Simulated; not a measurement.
# AlO4: from a guess to a relaxed structure, part 2 of 4

Where does this trial cell of AlO4 go when cell and atoms are let free?

DFT PBE, scalar-relativistic, plane waves, PAW.

**4. Coarse relaxation**

File input.yaml:

```yaml
crystal:
  lattice:
    - [3.6449178, 0.0, 0.0]
    - [0.0, 3.6449178, 0.0]
    - [0.0, 0.0, 3.6449178]
  atoms:
    - { symbol: Al, position: [0.0, 0.0, 0.0] }
    - { symbol: O, position: [0.5, 0.5, 0.5] }
    - { symbol: O, position: [0.0, 0.5, 0.5] }
    - { symbol: O, position: [0.5, 0.0, 0.5] }
    - { symbol: O, position: [0.5, 0.5, 0.0] }
basis:
  ecutwfc: 420
kpoints:
  mp_grid: { grid: [6, 6, 6] }
hamiltonian:
  xc: pbe
scf:
  occupations: { method: gaussian, width: 0.1 }
  lower_state_search: "off"
output:
  forces: true
  stress: true
  eigenvalues: true
relax:
  adjacent_minimum: "off"
  f_tol: 0.04
  max_steps: 70
  cell: { stress_tol: 0.4 }
```

The run is started by

```sh
$ dft run input.yaml --threads 1 --pin off --max-ram 2560MiB --backend cpu --events-out ev --progress --plain --runs-dir out
```

Log:

```text
Warning: RAYON_NUM_THREADS=1 ignored (pool sized by the plan → 1); use --threads N
Engine: dft, x86_64-unknown-linux-gnu
Pseudopotentials: kind: paw
Pseudopotential: Al, paw, valence charge 3, recommended cutoff 420 eV (normal), Al.paw
Pseudopotential: O, paw, valence charge 6, recommended cutoff 420 eV (normal), O.paw
Functional definition: PBE
  parameter kappa = 0.804
  parameter beta = 0.06672455060314922
  exchange = pbe_x(kappa = kappa, mu = beta*pi^2/3)
  correlation = pbe_c(beta = beta)
Crystal: 5 atoms, lattice volume = 48.424 Å³
Basis set: ecut = 420 eV, 949 PW (Γ), exchange–correlation on 50×50×50 points (8 copies of the dense FFT grid, shifted against one another)
Bands: 19, of which v1, the nominal top of the filled ones, is band 14 counted from 1 (13 counted from 0)
Symmetry: 48 space group operations
Space group: Pm-3m (ITA 221), of the structure as read, at distance tolerance 3.6e-5 Å
k-points: 20 of 216
Non-local potential: Al, projectors of the file, l = 0: 2, l = 1: 2, l = 2: 1
Non-local potential: O, projectors of the file, l = 0: 2, l = 1: 2, l = 2: 1
PAW form: soft (Blöchl's): semilocal exchange-correlation on the pseudo side does not see the compensation charge
PAW one-centre angular grid: Al, 110 points (default); XC on 64 Gauss nodes
PAW one-centre angular grid: O, 110 points (default); XC on 64 Gauss nodes
Initial density: superposition of atomic densities (neutral atoms: chi_scale 0, normalization atom), corrected by the library's trained network
Initial wavefunctions: pseudopotential atomic-orbital guess
Functional: x = pbe(κ = 0.804, μ = 0.2195149727645171), c = pbe(β = 0.06672455060314922)
SCF iter   1: F=—  HF=-2794.984675 eV  |F-HF|=—  |Δ(HF+E_count)|=         —  Δρ=2.14e-2  dr2=1.55e-1  ethr=1.77e-3  ⟨swp⟩=5.0  Hψ=1694  notcnv=0
preconditioner: auto → Resta (q_TF=auto, 2.475 Å⁻¹)  ε∞=6.8  [insulator: Δε(μ)=0.110 eV  Ē_g=11.506 eV  σ=0.100 eV  W_gap=0.56  n_scr=18 (ndim 8)  ℏωp=27.7 eV  f_vac=0.000  D(μ)=0.80/eV (n_scr^D=6)  ε∞_Penn≈6.8]
SCF iter   2: F=—  HF=-2794.959858 eV  |F-HF|=—  |Δ(HF+E_count)|=   2.48e-2  Δρ=1.28e-2  dr2=6.10e-2  ethr=5.75e-4  ⟨swp⟩=1.1  Hψ=543  notcnv=0
SCF iter   3: F=—  HF=-2794.942660 eV  |F-HF|=—  |Δ(HF+E_count)|=   1.72e-2  Δρ=1.05e-3  dr2=1.02e-3  ethr=2.26e-4  ⟨swp⟩=2.1  Hψ=447  notcnv=0  defer=1
SCF iter   4: F=—  HF=-2794.942402 eV  |F-HF|=—  |Δ(HF+E_count)|=   2.59e-4  Δρ=2.61e-4  dr2=2.70e-5  ethr=3.79e-6  ⟨swp⟩=1.9  Hψ=604  notcnv=0  defer=1
SCF iter   5: F=—  HF=-2794.942221 eV  |F-HF|=—  |Δ(HF+E_count)|=   1.81e-4  Δρ=6.75e-5  dr2=2.61e-6  ethr=9.98e-8  ⟨swp⟩=2.1  Hψ=603  notcnv=0  defer=1
SCF iter   6: F=—  HF=-2794.942221 eV  |F-HF|=—  |Δ(HF+E_count)|=   1.68e-7  Δρ=1.80e-5  dr2=1.24e-7  ethr=9.67e-9  ⟨swp⟩=2.2  Hψ=540  notcnv=0  defer=1
SCF iter   7: F=-2794.942221 eV  HF=-2794.942221 eV  |F-HF|=8.77e-10  |Δ(HF+E_count)|=   4.54e-9  Δρ=3.27e-6  dr2=4.09e-9  ethr=3.70e-10  ⟨swp⟩=6.2  Hψ=1319  notcnv=0
SCF 1 converged in 7 iterations: F = -2794.942221 eV  dr2 = 4.09e-9
relax step   1: F+E_penalty+E_count = -2794.94222133 eV  Δ(F+E_penalty+E_count) = +0.000e0 eV  max|allowed force component| = 1.576e-29 eV/Å  Δτ_max = 0.0000 Å  P = -15.120 GPa  Ω = 48.424 Å³  (7 SCF iters, dr2 threshold 1.00e-7 eV, accepted)
Crystal: 5 atoms, lattice volume = 44.688 Å³
Basis set: ecut = 420 eV, 895 PW (Γ), exchange–correlation on 50×50×50 points (8 copies of the dense FFT grid, shifted against one another)
Initial density: handed on by an earlier stage of this run
Initial wavefunctions: those handed on with the density
iter 1 solved again at ethr=3.04e-4 eV; its pass at ethr=3.10e-3 eV (dr2=8.22e-2 eV) is discarded
SCF iter   1: F=—  HF=-2795.226990 eV  |F-HF|=—  |Δ(HF+E_count)|=         —  Δρ=1.42e-2  dr2=8.25e-2  ethr=3.04e-4  ⟨swp⟩=1.1  Hψ=2239  notcnv=0
preconditioner: auto → Resta (q_TF=auto, 2.509 Å⁻¹)  ε∞=6.6  [insulator: Δε(μ)=0.377 eV  Ē_g=12.230 eV  σ=0.100 eV  W_gap=0.51  n_scr=18 (ndim 8)  ℏωp=28.9 eV  f_vac=0.000  D(μ)=0.40/eV (n_scr^D=0)  ε∞_Penn≈6.6]
SCF iter   2: F=—  HF=-2795.214059 eV  |F-HF|=—  |Δ(HF+E_count)|=   1.29e-2  Δρ=7.11e-3  dr2=2.41e-2  ethr=3.04e-4  ⟨swp⟩=1.0  Hψ=380  notcnv=0
SCF iter   3: F=—  HF=-2795.209606 eV  |F-HF|=—  |Δ(HF+E_count)|=   4.45e-3  Δρ=1.35e-3  dr2=1.04e-3  ethr=8.91e-5  ⟨swp⟩=2.1  Hψ=566  notcnv=0
SCF iter   4: F=—  HF=-2795.209339 eV  |F-HF|=—  |Δ(HF+E_count)|=   2.67e-4  Δρ=2.15e-4  dr2=1.23e-5  ethr=3.85e-6  ⟨swp⟩=2.0  Hψ=575  notcnv=0
SCF iter   5: F=—  HF=-2795.209136 eV  |F-HF|=—  |Δ(HF+E_count)|=   2.03e-4  Δρ=7.73e-5  dr2=2.52e-6  ethr=4.55e-8  ⟨swp⟩=2.0  Hψ=665  notcnv=0
SCF iter   6: F=-2795.209135 eV  HF=-2795.209135 eV  |F-HF|=2.17e-8  |Δ(HF+E_count)|=   4.95e-7  Δρ=1.82e-5  dr2=6.46e-8  ethr=1.85e-9  ⟨swp⟩=2.2  Hψ=1402  notcnv=0
the search or the solves at the SCF's close seem to have found levels that the self-consistency loop had missed (the run counts 1). By its estimate they hold under 1e-12 electrons; where the run keeps them, the occupations were computed again with them
SCF 2 converged in 6 iterations: F = -2795.209135 eV  dr2 = 6.46e-8
relax step   2: F+E_penalty+E_count = -2795.20913531 eV  Δ(F+E_penalty+E_count) = -2.669e-1 eV  max|allowed force component| = 4.049e-30 eV/Å  Δτ_max = 0.0000 Å  P = -4.833 GPa  Ω = 44.688 Å³  energy of the carried Pulay correction = +2.563e-2 eV  (6 SCF iters, dr2 threshold 5.00e-7 eV, accepted)
Crystal: 5 atoms, lattice volume = 43.125 Å³
Basis set: ecut = 420 eV, 847 PW (Γ), exchange–correlation on 50×50×50 points (8 copies of the dense FFT grid, shifted against one another)
iter 1 solved again at ethr=5.83e-5 eV; its pass at ethr=3.10e-3 eV (dr2=1.57e-2 eV) is discarded
SCF iter   1: F=—  HF=-2795.244385 eV  |F-HF|=—  |Δ(HF+E_count)|=         —  Δρ=6.46e-3  dr2=1.59e-2  ethr=5.83e-5  ⟨swp⟩=1.0  Hψ=1975  notcnv=0
preconditioner: auto → none  [insulator: Δε(μ)=0.172 eV  Ē_g=12.545 eV  σ=0.100 eV  W_gap=0.78  n_scr=6 (ndim 8)  ℏωp=29.4 eV  f_vac=0.000  D(μ)=0.30/eV (n_scr^D=0)  ε∞_Penn≈6.5]
SCF iter   2: F=—  HF=-2795.241536 eV  |F-HF|=—  |Δ(HF+E_count)|=   2.85e-3  Δρ=2.73e-3  dr2=3.53e-3  ethr=5.83e-5  ⟨swp⟩=1.6  Hψ=449  notcnv=0
SCF iter   3: F=—  HF=-2795.240837 eV  |F-HF|=—  |Δ(HF+E_count)|=   6.99e-4  Δρ=6.72e-4  dr2=1.99e-4  ethr=1.31e-5  ⟨swp⟩=1.0  Hψ=380  notcnv=0
SCF iter   4: F=—  HF=-2795.240567 eV  |F-HF|=—  |Δ(HF+E_count)|=   2.69e-4  Δρ=1.02e-4  dr2=1.90e-6  ethr=7.39e-7  ⟨swp⟩=2.5  Hψ=643  notcnv=0
iter 5 did not close the SCF: its close was put off for the readings that it lacked (scf_convergence_deferred on its scf_iter line)
SCF iter   5: F=-2795.240568 eV  HF=-2795.240568 eV  |F-HF|=3.19e-8  |Δ(HF+E_count)|=   3.21e-7  Δρ=2.28e-5  dr2=6.14e-8  ethr=7.02e-9  ⟨swp⟩=2.6  Hψ=608  notcnv=0
SCF iter   6: F=-2795.240568 eV  HF=-2795.240568 eV  |F-HF|=2.35e-9  |Δ(HF+E_count)|=   6.76e-9  Δρ=3.94e-6  dr2=3.68e-9  ethr=2.27e-10  ⟨swp⟩=2.0  Hψ=1121  notcnv=0
SCF 3 converged in 6 iterations: F = -2795.240568 eV  dr2 = 3.68e-9
relax step   3: F+E_penalty+E_count = -2795.24056761 eV  Δ(F+E_penalty+E_count) = -3.143e-2 eV  max|allowed force component| = 6.488e-30 eV/Å  Δτ_max = 0.0000 Å  P = +0.872 GPa  Ω = 43.125 Å³  energy of the carried Pulay correction = +3.697e-2 eV  (6 SCF iters, dr2 threshold 5.00e-7 eV, accepted)
Crystal: 5 atoms, lattice volume = 43.357 Å³
iter 1 solved again at ethr=1.56e-6 eV; its pass at ethr=3.10e-3 eV (dr2=4.22e-4 eV) is discarded
SCF iter   1: F=—  HF=-2795.239771 eV  |F-HF|=—  |Δ(HF+E_count)|=         —  Δρ=1.01e-3  dr2=4.04e-4  ethr=1.56e-6  ⟨swp⟩=1.8  Hψ=1757  notcnv=0
preconditioner: auto → none  [metal: Δε(μ)=0.095 eV  Ē_g=12.482 eV  σ=0.100 eV  W_gap=0.47  n_scr=6 (ndim 8)  ℏωp=29.3 eV  f_vac=0.000  D(μ)=0.37/eV (n_scr^D=0)]
SCF iter   2: F=—  HF=-2795.239478 eV  |F-HF|=—  |Δ(HF+E_count)|=   2.93e-4  Δρ=4.18e-4  dr2=8.17e-5  ethr=1.49e-6  ⟨swp⟩=1.2  Hψ=415  notcnv=0
SCF iter   3: F=—  HF=-2795.239462 eV  |F-HF|=—  |Δ(HF+E_count)|=   1.59e-5  Δρ=9.63e-5  dr2=4.47e-6  ethr=3.03e-7  ⟨swp⟩=1.1  Hψ=398  notcnv=0
iter 4 did not close the SCF: its close was put off for the readings that it lacked (scf_convergence_deferred on its scf_iter line)
SCF iter   4: F=-2795.239461 eV  HF=-2795.239461 eV  |F-HF|=7.02e-9  |Δ(HF+E_count)|=   8.69e-7  Δρ=1.22e-5  dr2=1.39e-8  ethr=1.66e-8  ⟨swp⟩=2.0  Hψ=588  notcnv=0
iter 5 did not close the SCF: its close was put off for the readings that it lacked (scf_convergence_deferred on its scf_iter line)
SCF iter   5: F=-2795.239461 eV  HF=-2795.239461 eV  |F-HF|=3.69e-10  |Δ(HF+E_count)|=   8.30e-9  Δρ=1.05e-6  dr2=4.19e-10  ethr=5.17e-11  ⟨swp⟩=2.2  Hψ=637  notcnv=0
SCF iter   6: F=-2795.239461 eV  HF=-2795.239461 eV  |F-HF|=9.09e-13  |Δ(HF+E_count)|=  6.41e-11  Δρ=1.16e-7  dr2=2.93e-12  ethr=1.55e-12  ⟨swp⟩=1.0  Hψ=906  notcnv=0
SCF 4 converged in 6 iterations: F = -2795.239461 eV  dr2 = 2.93e-12
relax step   4: F+E_penalty+E_count = -2795.23946145 eV  Δ(F+E_penalty+E_count) = +1.106e-3 eV  max|allowed force component| = 4.023e-29 eV/Å  Δτ_max = 0.0000 Å  P = -0.038 GPa  Ω = 43.357 Å³  energy of the carried Pulay correction = +3.527e-2 eV  (6 SCF iters, dr2 threshold 5.00e-7 eV, accepted)
Basis set: ecut = 420 eV, 847 PW (Γ), exchange–correlation on 48×48×48 points (8 copies of the dense FFT grid, shifted against one another)
Initial wavefunctions: pseudopotential atomic-orbital guess (no wavefunctions were taken with the density)
iter 1 solved again at ethr=2.45e-7 eV; its pass at ethr=3.10e-3 eV (dr2=6.62e-5 eV) is discarded
SCF iter   1: F=—  HF=-2795.219752 eV  |F-HF|=—  |Δ(HF+E_count)|=         —  Δρ=9.01e-4  dr2=4.73e-5  ethr=2.45e-7  ⟨swp⟩=3.0  Hψ=2588  notcnv=0
preconditioner: auto → none  [metal: Δε(μ)=0.099 eV  Ē_g=12.483 eV  σ=0.100 eV  W_gap=0.49  n_scr=6 (ndim 8)  ℏωp=29.3 eV  f_vac=0.000  D(μ)=0.37/eV (n_scr^D=0)]
SCF iter   2: F=—  HF=-2795.218799 eV  |F-HF|=—  |Δ(HF+E_count)|=   9.53e-4  Δρ=4.09e-4  dr2=8.52e-6  ethr=1.75e-7  ⟨swp⟩=2.2  Hψ=609  notcnv=0
SCF iter   3: F=—  HF=-2795.218821 eV  |F-HF|=—  |Δ(HF+E_count)|=   2.13e-5  Δρ=5.84e-5  dr2=1.83e-7  ethr=3.16e-8  ⟨swp⟩=2.3  Hψ=634  notcnv=0
SCF iter   4: F=—  HF=-2795.218823 eV  |F-HF|=—  |Δ(HF+E_count)|=   2.79e-6  Δρ=6.82e-6  dr2=6.37e-9  ethr=6.77e-10  ⟨swp⟩=2.0  Hψ=656  notcnv=0
iter 5 did not close the SCF: its close was put off for the readings that it lacked (scf_convergence_deferred on its scf_iter line)
SCF iter   5: F=-2795.218823 eV  HF=-2795.218823 eV  |F-HF|=5.00e-12  |Δ(HF+E_count)|=   6.91e-9  Δρ=3.27e-7  dr2=2.20e-11  ethr=2.36e-11  ⟨swp⟩=3.0  Hψ=719  notcnv=0
SCF iter   6: F=-2795.218823 eV  HF=-2795.218823 eV  |F-HF|=4.55e-13  |Δ(HF+E_count)|=  1.18e-11  Δρ=3.40e-8  dr2=2.10e-13  ethr=1.00e-12  ⟨swp⟩=1.1  Hψ=841  notcnv=0
SCF 5 converged in 6 iterations: F = -2795.218823 eV  dr2 = 2.10e-13
relax step   5: F+E_penalty+E_count = -2795.21882332 eV  Δ(F+E_penalty+E_count) = +2.064e-2 eV  max|allowed force component| = 1.849e-29 eV/Å  Δτ_max = 0.0000 Å  P = -0.922 GPa  Ω = 43.357 Å³  stress off target by 9.22e-1 GPa  SCF on the basis re-selected at this cell (its energy is not comparable with the rows above)  (6 SCF iters)
basis re-selected at this cell: Δ(F+E_penalty+E_count) = +2.064e-2 eV, ΔP = -0.884 GPa vs the last step (what re-selecting the basis moved, of the pressure what is left beyond the Pulay correction that the steps carried, after the strain that the cell walked since its last selection, with what the two solves' SCF thresholds leave and, on support functions, any second-order correction that the steps lacked; it is no measure of the basis error at this ecutwfc). The dense FFT grid was sized anew with the basis: this SCF ran on 24×24×24 points, the steps before it on 25×25×25, so part of this shift can come from that change (see relax.cell in the input reference). This SCF's stress stands 9.22e-1 GPa from its target on what of the cell is left free (relax.cell.stress_tol is 4.00e-1 GPa) and its largest allowed force component is 1.85e-29 eV/Å (relax.f_tol is 4.00e-2 eV/Å): not within both, so this SCF does not close the relaxation
Crystal: 5 atoms, lattice volume = 43.121 Å³
iter 1 solved again at ethr=1.54e-6 eV; its pass at ethr=3.10e-3 eV (dr2=4.16e-4 eV) is discarded
SCF iter   1: F=—  HF=-2795.222403 eV  |F-HF|=—  |Δ(HF+E_count)|=         —  Δρ=1.03e-3  dr2=4.01e-4  ethr=1.54e-6  ⟨swp⟩=1.6  Hψ=1727  notcnv=0
preconditioner: auto → none  [insulator: Δε(μ)=0.129 eV  Ē_g=12.536 eV  σ=0.100 eV  W_gap=0.63  n_scr=6 (ndim 8)  ℏωp=29.4 eV  f_vac=0.000  D(μ)=0.34/eV (n_scr^D=0)  ε∞_Penn≈6.5]
SCF iter   2: F=—  HF=-2795.221314 eV  |F-HF|=—  |Δ(HF+E_count)|=   1.09e-3  Δρ=4.26e-4  dr2=8.51e-5  ethr=1.49e-6  ⟨swp⟩=2.0  Hψ=572  notcnv=0
SCF iter   3: F=—  HF=-2795.221298 eV  |F-HF|=—  |Δ(HF+E_count)|=   1.63e-5  Δρ=1.08e-4  dr2=5.31e-6  ethr=3.15e-7  ⟨swp⟩=1.0  Hψ=380  notcnv=0
iter 4 did not close the SCF: its close was put off for the readings that it lacked (scf_convergence_deferred on its scf_iter line)
SCF iter   4: F=-2795.221297 eV  HF=-2795.221297 eV  |F-HF|=9.70e-10  |Δ(HF+E_count)|=   1.30e-6  Δρ=1.38e-5  dr2=2.42e-8  ethr=1.97e-8  ⟨swp⟩=2.0  Hψ=613  notcnv=0
iter 5 did not close the SCF: its close was put off for the readings that it lacked (scf_convergence_deferred on its scf_iter line)
SCF iter   5: F=-2795.221297 eV  HF=-2795.221297 eV  |F-HF|=1.94e-10  |Δ(HF+E_count)|=   1.02e-8  Δρ=2.47e-6  dr2=6.67e-10  ethr=8.97e-11  ⟨swp⟩=2.8  Hψ=665  notcnv=0
SCF iter   6: F=-2795.221297 eV  HF=-2795.221297 eV  |F-HF|=5.46e-12  |Δ(HF+E_count)|=  4.82e-11  Δρ=2.32e-7  dr2=9.84e-12  ethr=2.47e-12  ⟨swp⟩=1.0  Hψ=1083  notcnv=0
SCF 6 converged in 6 iterations: F = -2795.221297 eV  dr2 = 9.84e-12
relax step   6: F+E_penalty+E_count = -2795.22129660 eV  Δ(F+E_penalty+E_count) = -2.473e-3 eV  max|allowed force component| = 1.331e-29 eV/Å  Δτ_max = 0.0000 Å  P = +0.022 GPa  Ω = 43.121 Å³  energy of the carried Pulay correction = +1.809e-3 eV  (6 SCF iters, dr2 threshold 5.00e-7 eV, accepted)
iter 1 solved again at ethr=3.85e-8 eV; its pass at ethr=3.10e-3 eV (dr2=1.04e-5 eV) is discarded
SCF iter   1: F=—  HF=-2795.220925 eV  |F-HF|=—  |Δ(HF+E_count)|=         —  Δρ=6.02e-5  dr2=2.31e-7  ethr=3.85e-8  ⟨swp⟩=2.9  Hψ=2688  notcnv=0
preconditioner: auto → none  [insulator: Δε(μ)=0.122 eV  Ē_g=12.535 eV  σ=0.100 eV  W_gap=0.60  n_scr=6 (ndim 8)  ℏωp=29.4 eV  f_vac=0.000  D(μ)=0.34/eV (n_scr^D=0)  ε∞_Penn≈6.5]
SCF iter   2: F=—  HF=-2795.219910 eV  |F-HF|=—  |Δ(HF+E_count)|=   1.02e-3  Δρ=2.56e-5  dr2=5.19e-8  ethr=8.55e-10  ⟨swp⟩=2.1  Hψ=660  notcnv=0
SCF iter   3: F=—  HF=-2795.219910 eV  |F-HF|=—  |Δ(HF+E_count)|=   3.99e-8  Δρ=9.65e-6  dr2=6.49e-9  ethr=1.92e-10  ⟨swp⟩=2.6  Hψ=634  notcnv=0
iter 4 did not close the SCF: its close was put off for the readings that it lacked (scf_convergence_deferred on its scf_iter line)
SCF iter   4: F=-2795.219910 eV  HF=-2795.219910 eV  |F-HF|=2.94e-10  |Δ(HF+E_count)|=   1.27e-8  Δρ=1.47e-6  dr2=2.13e-10  ethr=2.40e-11  ⟨swp⟩=2.8  Hψ=673  notcnv=0
iter 5 did not close the SCF: its close was put off for the readings that it lacked (scf_convergence_deferred on its scf_iter line)
SCF iter   5: F=-2795.219910 eV  HF=-2795.219910 eV  |F-HF|=5.00e-12  |Δ(HF+E_count)|=  3.86e-10  Δρ=2.11e-7  dr2=7.08e-12  ethr=1.00e-12  ⟨swp⟩=2.8  Hψ=627  notcnv=0
SCF iter   6: F=-2795.219910 eV  HF=-2795.219910 eV  |F-HF|=9.09e-13  |Δ(HF+E_count)|=  7.28e-12  Δρ=2.23e-8  dr2=1.22e-13  ethr=1.00e-12  ⟨swp⟩=1.0  Hψ=840  notcnv=0
SCF 7 converged in 6 iterations: F = -2795.219910 eV  dr2 = 1.22e-13
relax step   7: F+E_penalty+E_count = -2795.21990968 eV  Δ(F+E_penalty+E_count) = +1.387e-3 eV  max|allowed force component| = 2.393e-29 eV/Å  Δτ_max = 0.0000 Å  P = -0.026 GPa  Ω = 43.121 Å³  stress off target by 2.56e-2 GPa  SCF on the basis re-selected at this cell (its energy is not comparable with the rows above)  (6 SCF iters)
basis re-selected at this cell: Δ(F+E_penalty+E_count) = +1.387e-3 eV, ΔP = -0.047 GPa vs the last step (what re-selecting the basis moved, of the pressure what is left beyond the Pulay correction that the steps carried, after the strain that the cell walked since its last selection, with what the two solves' SCF thresholds leave and, on support functions, any second-order correction that the steps lacked; it is no measure of the basis error at this ecutwfc). This SCF's stress stands 2.56e-2 GPa from its target on what of the cell is left free (relax.cell.stress_tol is 4.00e-1 GPa) and its largest allowed force component is 2.39e-29 eV/Å (relax.f_tol is 4.00e-2 eV/Å): within both
SCF converged after 6 iterations
Free energy (F): -2795.219910 eV
Harris-Foulkes:  -2795.219910 eV  (|F-HF|=9.09e-13)
Internal energy: -2795.218190 eV  (E = F + TS)
E sigma→0 (E₀):  -2795.219050 eV
Entropy (-TS):   -0.001719 eV (-0.344 meV/atom)
Fermi energy:    7.872276 eV
--- Per-component energies (eV) ---
  E_band       = -3.481789
  E_kinetic    = 711.983979
  E_local      = -1429.537701  (includes V_loc(G=0)·N_el)
  E_nonlocal   = 199.692405
  E_hartree    = 527.492346
  E_xc         = -332.146298
  E_vxc        = -402.475466  (∫ρ·V_xc dr)
  E_paw        = -1092.089783  (= ΣΔE_a)
  E_vpaw       = -138.138729  (= ΣTr[D̂ρ^β])
  E_aug_tail   = 0.009026  (compensation charges beyond the density's cutoff)
  E_ewald      = -1380.622165
  E_smearing   = -0.001719  (= −TS)
  E_closure    = 0.000000  (closes the sum)
  Σ components = -2795.219910   (vs F -2795.219910, Δ=0.00e0)
--- Forces (eV/Å), atoms counted from 1 ---
  atom   1  Al    -0.00000000     0.00000000    -0.00000000
  atom   2  O     -0.00000000    -0.00000000     0.00000000
  atom   3  O      0.00000000     0.00000000     0.00000000
  atom   4  O      0.00000000     0.00000000     0.00000000
  atom   5  O     -0.00000000     0.00000000    -0.00000000
  max |Σ_I F_I| component: 2.76e-29 eV/Å
--- Stress (GPa, compression-positive) ---
       -0.025645      -0.000000       0.000000
       -0.000000      -0.025645       0.000000
        0.000000       0.000000      -0.025645
  P = ⅓ Tr σ = -0.0256 GPa (-0.256 kbar)
--- Band table (eV; the first three rows and the last of 20) ---
  k-point 0: bands = ["-15.4815", "-8.6566", "-8.6566", "-5.9988", "-1.2072", "-1.2072", "-1.2072", "5.7450", "5.7450", "5.7450", "6.3036", "6.3036", "6.3036", "7.1729", "12.5045", "12.5045", "12.5045", "17.1625", "17.1625"]
  k-point 1: bands = ["-15.3299", "-9.0896", "-8.6355", "-6.3236", "-1.1125", "-1.1125", "-0.0143", "4.7385", "5.6277", "5.6277", "6.0601", "6.1923", "6.1923", "8.4691", "11.6304", "12.5115", "12.5115", "15.9033", "17.4440"]
  k-point 2: bands = ["-14.9699", "-10.0437", "-8.5927", "-6.5439", "-0.9068", "-0.9068", "2.0475", "4.2195", "5.2212", "5.2212", "5.6138", "6.1451", "6.1451", "9.3663", "10.3330", "12.5268", "12.5268", "14.2011", "16.6781"]
  k-point 19: bands = ["-12.8519", "-10.1844", "-10.1844", "-10.1844", "1.8800", "1.8800", "1.8800", "5.7811", "5.7811", "5.7811", "6.7140", "6.7140", "7.4573", "7.7955", "7.7955", "7.7955", "7.9180", "17.0789", "17.0789"]
--- Relaxed structure (5 steps of the walk, 5 accepted, 2 SCFs on fresh bases) ---
  F+E_penalty+E_count = -2795.21990968 eV   max|allowed force component| = 2.393e-29 eV/Å   (the final SCF, on the basis selected at the relaxed cell)
  cell:  # Å, volume = 43.1212 Å³
    - [3.50668689943973, 9.549402640920044e-34, -8.9876730738071e-34]
    - [9.549402640920044e-34, 3.50668689943973, 0.0]
    - [1.2839532962581572e-34, 0.0, 3.50668689943973]
  atoms:
    - { symbol: Al, position: [-3.830811245401168e-35, -3.990428380537895e-37, 1.376009786423582e-35] }
    - { symbol: O, position: [0.49999999999999994, 0.49999999999999994, 0.49999999999999994] }
    - { symbol: O, position: [3.214358861081926e-35, 0.49999999999999994, 0.49999999999999994] }
    - { symbol: O, position: [0.49999999999999994, -5.07747611186494e-36, 0.49999999999999994] }
    - { symbol: O, position: [0.49999999999999994, 0.49999999999999994, -6.054443060264217e-36] }
```

Run time: 7.1 s. Hardware: 1 thread of Intel Xeon at 2.70GHz, shared host; peak memory 0.33 GiB.

The steps of the relaxation:

| step | E - E(step 1) (eV/cell) | largest force component (eV/Å) | pressure (GPa) | volume (Å³) |
| --- | --- | --- | --- | --- |
| 1 | 0.0000 | 0.0000 | -15.12 | 48.42 |
| 2 | -0.2669 | 0.0000 | -4.83 | 44.69 |
| 3 | -0.2983 | 0.0000 | 0.87 | 43.12 |
| 4 | -0.2972 | 0.0000 | -0.04 | 43.36 |
| 5 | -0.2766 | 0.0000 | -0.92 | 43.36 |
| 6 | -0.2791 | 0.0000 | 0.02 | 43.12 |
| 7 | -0.2777 | 0.0000 | -0.03 | 43.12 |

Step 1 is the start. Steps 5, 7 each repeat the geometry before them on a plane-wave basis chosen anew, so the energy can jump there without any move. The walk judges its steps with a correction for the finite basis (Pulay term) that this column leaves out, so accepted steps can climb here and lower ones be refused.

|  | before | after | change |
| --- | --- | --- | --- |
| a (Å) | 3.645 | 3.507 | -3.8 % |
| b (Å) | 3.645 | 3.507 | -3.8 % |
| c (Å) | 3.645 | 3.507 | -3.8 % |
| volume (Å³/atom) | 9.68 | 8.62 | -11.0 % |
| shortest distance (Å) | 1.822 | 1.753 | -3.8 % |
| space group (0.01 Å) | Pm-3m | Pm-3m | same |

Forces and stress were held to the start's 48 operations: a distortion of lower symmetry was not tested.

(Part 2 of 4 ends here.)
